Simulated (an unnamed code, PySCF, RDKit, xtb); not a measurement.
# Which structure has the formula CH8Al2Si?, part 3 of 3

Only the formula CH8Al2Si is given. Aim: find the structure of lowest free energy at 400 K, then its properties.

xtb, the unnamed code and PySCF; isolated molecules.

**19. The anion at the same geometry (PBE0/def2-TZVPD)**

Input file input.yaml:

```yaml
crystal:
  periodic: [false, false, false]
  atoms:
    - {symbol: C, position_ang: [1.287233, 0.358655, -0.264522]}
    - {symbol: Al, position_ang: [1.448189, -1.312776, -1.287952]}
    - {symbol: Al, position_ang: [-1.126957, -1.405508, -1.418557]}
    - {symbol: Si, position_ang: [-0.603727, 0.624048, -0.154873]}
    - {symbol: H, position_ang: [2.658464, -2.198897, -1.798560]}
    - {symbol: H, position_ang: [0.156579, -2.277079, -0.585220]}
    - {symbol: H, position_ang: [1.729512, 0.283040, 0.744683]}
    - {symbol: H, position_ang: [1.772814, 1.213583, -0.767594]}
    - {symbol: H, position_ang: [-1.018399, 1.917103, -0.790587]}
    - {symbol: H, position_ang: [-1.076809, 0.648717, 1.267689]}
    - {symbol: H, position_ang: [-2.189792, -2.392897, -2.056364]}
    - {symbol: H, position_ang: [0.211559, -1.087868, -2.517889]}
basis:
  gaussian: {orbitals: def2-TZVPD}
total_charge: -1
magnetization: {spin_polarized: true, initial_magnetization: 1}
hamiltonian: {xc: {name: PBE0}}
scf: {lower_state_search: "off"}
```

Launch:

```bash
dft run input.yaml --threads 2 --pin off --max-ram 4350MiB --events-out events.jsonl --progress --plain --runs-dir runs
```

Log, cut to the lines that bear on the results:

```text
Warning: RAYON_NUM_THREADS=2 ignored (pool sized by the plan → 2); use --threads N
Functional definition: PBE0
  name "PBE0"
[...]
1466 factors; their error is unknown
[...]
mean field -22228.84373128 eV, -816.8949398732 hartree, gradient 5.9e-6 eV, S^2 0.757094; 0 other end points of the search recorded, 0 dependent functions left out
reference -22228.84378457 eV, -816.8949418315 hartree; 28, 27 occupied and 210, 211 virtual orbitals, 1466 factors
Total energy: -22228.84378457 eV, -816.8949418315 hartree
Checks for a lower state left out: stability, starts, cluster_reference, orbital_swaps, neighbouring_geometries, increment
```

It took 6.6 s on 2 threads of Intel Xeon 6975P-C (Granite Rapids), shared host; peak memory 0.82 GiB.

Parent less the species with the added electron: -0.29 eV. The extra electron isn't bound at this geometry, so the number measures the basis, not the molecule.

**20. The triplet at the same geometry (PBE0/def2-TZVPD)**

input.yaml: that of step 19 with these lines changed.

```diff
@@ -16,6 +16,8 @@
 basis:
-  gaussian: {orbitals: def2-TZVPD}
-total_charge: -1
-magnetization: {spin_polarized: true, initial_magnetization: 1}
-hamiltonian: {xc: {name: PBE0}}
-scf: {lower_state_search: "off"}
+  gaussian:
+    orbitals: def2-TZVPD
+magnetization:
+  spin_polarized: true
+  initial_magnetization: 2
+hamiltonian:
+  xc: pbe0
```

Launch:

```bash
dft run input.yaml --threads 2 --pin off --max-ram 4350MiB --events-out events.jsonl --progress --plain --runs-dir runs
```

Log, cut to the lines that bear on the results:

```text
Warning: RAYON_NUM_THREADS=2 ignored (pool sized by the plan → 2); use --threads N
[... 2 set-up lines as earlier in the session ...]
[...]
1466 factors; their error is unknown
[...]
mean field -22224.88402438 eV, -816.7494233286 hartree, gradient 8.0e-6 eV, S^2 2.006288; 4 other end points of the search recorded, 0 dependent functions left out
reference -22224.88408189 eV, -816.7494254421 hartree; 28, 26 occupied and 210, 212 virtual orbitals, 1466 factors
Total energy: -22224.88408189 eV, -816.7494254421 hartree
```

Run time: 14 s. Hardware: 2 threads of Intel Xeon 6975P-C (Granite Rapids), shared host; peak memory 0.91 GiB.

It lies 4.24 eV above the singlet.

**21. Summary of results**

This closing draws on all 3 parts.

```
                                                     quantity                                                                                value
                                       lowest structure found                                                        hydrogen-bridged, singlet, Cs
                                                next finalist                [CH3][Al]12[H][AlH]([H]1)[SiH2]2 ‡, singlet, 7.7 kcal/mol higher in G
                    share at equilibrium, among the finalists                                                                              100.0 %
                                                       funnel  60 starts, 47 minima at GFN2-xTB, 20 screening runs, 1 rescued, 4 relaxed, 3 ranked
harmonic wavenumbers, lowest and highest (r2SCAN-D4/def2-SVP)                                                                     41 and 3119 cm⁻¹
                          rotational constants, same geometry                                                         0.1214, 0.1069, 0.05972 cm⁻¹
                              dipole moment (PBE0/def2-TZVPD)                                                                               0.29 D
                                HOMO energy (PBE0/def2-TZVPD)                                                                             -7.02 eV
                                LUMO energy (PBE0/def2-TZVPD)                                                                             -1.04 eV
                              HOMO–LUMO gap (PBE0/def2-TZVPD)                                                                              5.98 eV
                       lowest excitation (TD-B3LYP/def2-SVPD)                                                                  4.80 eV (f = 0.007)
                 strongest of the states computed, same level                                                                  6.62 eV (f = 0.126)
          lowest triplet excitation, same level, Tamm-Dancoff                                                                              4.33 eV
                                   vertical ionisation energy                                                                              8.81 eV
                                   vertical electron affinity                                   -0.29 eV (unbound: the value depends on the basis)
                                vertical triplet less singlet                                                                             +4.24 eV
```

a hydrogen-bridged structure, in which H6 bridges Al2 and Al3 (1.758 and 1.761 Å); H12 bridges Al2 and Al3 (1.759 and 1.761 Å) comes out lowest. The margin of 7.7 kcal/mol over the next finalist is beyond the usual error of the last level; it says nothing of structures that weren't ranked. r2SCAN-D4/def2-SVP, relaxed, HF/def2-SVP and MP2/def2-SVP already put its bonding pattern lowest among the structures in one piece. 11 minima inside the window were never screened. Lowest found is not proven lowest: the search is finite, and each finalist counts with one conformer. Patterns outside the rules of the enumeration were met only by chance. The lowest isomer need not be the one that is made and kept in a bottle, which depends on barriers.

‡ marks the bonded skeleton alone, with all bonds drawn single: no Lewis structure was assigned that passes a check against the bond lengths.
